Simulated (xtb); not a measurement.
**SiH2Se2 (SMILES [SiH2]1[Se][Se]1) at GFN1-xTB**

What is the electronic atomisation energy of SiH2Se2 at GFN1-xTB? 

The calculation is run with xtb 6.7.1.

5 further runs of the same task are left out: 5 set aside as unsound or not needed.

## Step 1: Starting point

SiH2Se2: 5 atoms, total charge 0, spin state singlet. SMILES: `[SiH2]1[Se][Se]1`. The shape is that of a PBE0-D4/def2-TZVP optimisation.

Bond lengths: Si1–Se2 2.240 Å, Si1–Se3 2.240 Å, Se2–Se3 2.424 Å, Si1–H4 1.478 Å, Si1–H5 1.478 Å. Angles: Si1–Se2–Se3 57.2°, Se2–Si1–Se3 65.5°, Si1–Se3–Se2 57.3°, Se2–Si1–H4 117.6°, Se2–Si1–H5 117.6°, Se3–Si1–H4 117.6°, Se3–Si1–H5 117.7°, H4–Si1–H5 113.0°.

## Step 2: Energy and forces at GFN1-xTB

detailed.inp reads:

```
$chrg 0
$spin 0
$end
```

start.xyz reads:

```xyz
5
H2Se2Si
Si    -0.28570000     0.21010000    -0.21960000
Se     0.76660000    -0.16160000     1.72270000
Se     1.26910000    -1.40050000    -0.29880000
H     -1.70260000    -0.19870000    -0.32130000
H      0.00250000     1.47700000    -0.92440000
```

Started as:

```bash
xtb start.xyz --gfn 1 --input detailed.inp --grad --json > run.log 2> xtb.err
```

Output:

```text
* xtb version 6.7.1
[...]
          :  # basis functions                  34          :
[...]
          :  # electrons                        18          :
[...]
          :  Hamiltonian                  GFN1-xTB          :
[...]
          :  net charge                          0          :
          :  unpaired electrons                  0          :
[...]
   *** convergence criteria satisfied after 11 iterations ***
[...]
         ::                     SUMMARY                     ::
         :::::::::::::::::::::::::::::::::::::::::::::::::::::
         :: total energy              -9.684969173476 Eh    ::
         :: gradient norm              0.042046279313 Eh/a0 ::
         :: HOMO-LUMO gap              3.001032202225 eV    ::
         ::.................................................::
         :: SCC energy                -9.717675790713 Eh    ::
         :: -> electrostatic           0.000993683120 Eh    ::
         :: repulsion energy           0.034718048063 Eh    ::
         :: dispersion energy         -0.002011430826 Eh    ::
         :: halogen bond corr.         0.000000000000 Eh    ::
         :: add. restraining           0.000000000000 Eh    ::
         :: total charge              -0.000000000000 e     ::
         :::::::::::::::::::::::::::::::::::::::::::::::::::::
[...]
         9        2.0000           -0.3638921              -9.9020 (HOMO)
        10                         -0.2536062              -6.9010 (LUMO)
[...]
     #   Z sym  total        # sym  WBO       # sym  WBO       # sym  WBO
 ---------------------------------------------------------------------------
     1  14 Si   4.638 --     3 Se   1.395     2 Se   1.395     5 H    0.924
                             4 H    0.924
     2  34 Se   2.264 --     1 Si   1.395     3 Se   0.827
     3  34 Se   2.264 --     1 Si   1.395     2 Se   0.827
     4   1 H    0.993 --     1 Si   0.924
     5   1 H    0.993 --     1 Si   0.924
 ---------------------------------------------------------------------------
[...]
          | TOTAL ENERGY               -9.684969173476 Eh   |
          | GRADIENT NORM               0.042046279313 Eh/α |
          | HOMO-LUMO GAP               3.001032202225 eV   |
           -------------------------------------------------
[...]
```

Standard error:

```text
normal termination of xtb
```

It took 0.059 s on 1 thread of Intel Xeon Platinum 8259CL at 2.50GHz (Skylake/Cascade Lake), shared host.

## Step 3: The H atom: the energy at GFN1-xTB

coord reads:

```
$coord angs
     0.0000000     0.0000000     0.0000000  H
$end
```

Run the same way, it converges to -0.40143 Eh (log not shown).

## Step 4: The Se atom: a single-point energy at GFN1-xTB

coord reads:

```
$coord angs
     0.0000000     0.0000000     0.0000000  Se
$end
```

Run the same way, it converges to -3.22090 Eh (log not shown).

## Step 5: The Si atom: the energy at GFN1-xTB

.CHRG reads:

```
0
```

.UHF reads:

```
2
```

input.xyz reads:

```xyz
1

Si     0.00000     0.00000     0.00000
```

Run the same way, it converges to -1.62345 Eh (log not shown).

## Step 6: Results

At GFN1-xTB:

| quantity | value |
| --- | --- |
| molecule: total energy | -9.68497 Eh |
| molecule: dipole moment | 1.73 D |
| molecule: HOMO energy | -9.90 eV |
| molecule: LUMO energy | -6.90 eV |
| molecule: HOMO–LUMO gap | 3.00 eV |
| molecule: dispersion energy | -5.28 kJ/mol |
| molecule: largest force on an atom | 1.430 eV/Å |
| H atom: total energy | -0.40143 Eh |
| H atom: dipole moment | 0.00 D |
| H atom: HOMO energy (partly filled) | -10.92 eV |
| Se atom: total energy | -3.22090 Eh |
| Se atom: dipole moment | 0.00 D |
| Se atom: HOMO energy (partly filled) | -10.40 eV |
| Se atom: LUMO energy | -0.82 eV |
| Si atom: total energy | -1.62345 Eh |
| Si atom: dipole moment | 0.00 D |
| Si atom: HOMO energy (partly filled) | -7.56 eV |
| Si atom: LUMO energy | -7.56 eV |
| electronic atomisation energy | 22.228 eV |

What this shows: The method runs without spin polarisation, so open shells lack the exchange term that lowers high spin: such energies come out too high. The largest force (molecule) is 1.43 eV/Å: the shape isn't a stationary point for this species at this level. Taking the molecule apart into free atoms costs 22.23 eV (513 kcal/mol), before zero-point energy and without spin-orbit coupling. Tight-binding and semi-empirical models aren't fitted to free atoms, so this value can be far from the true one.
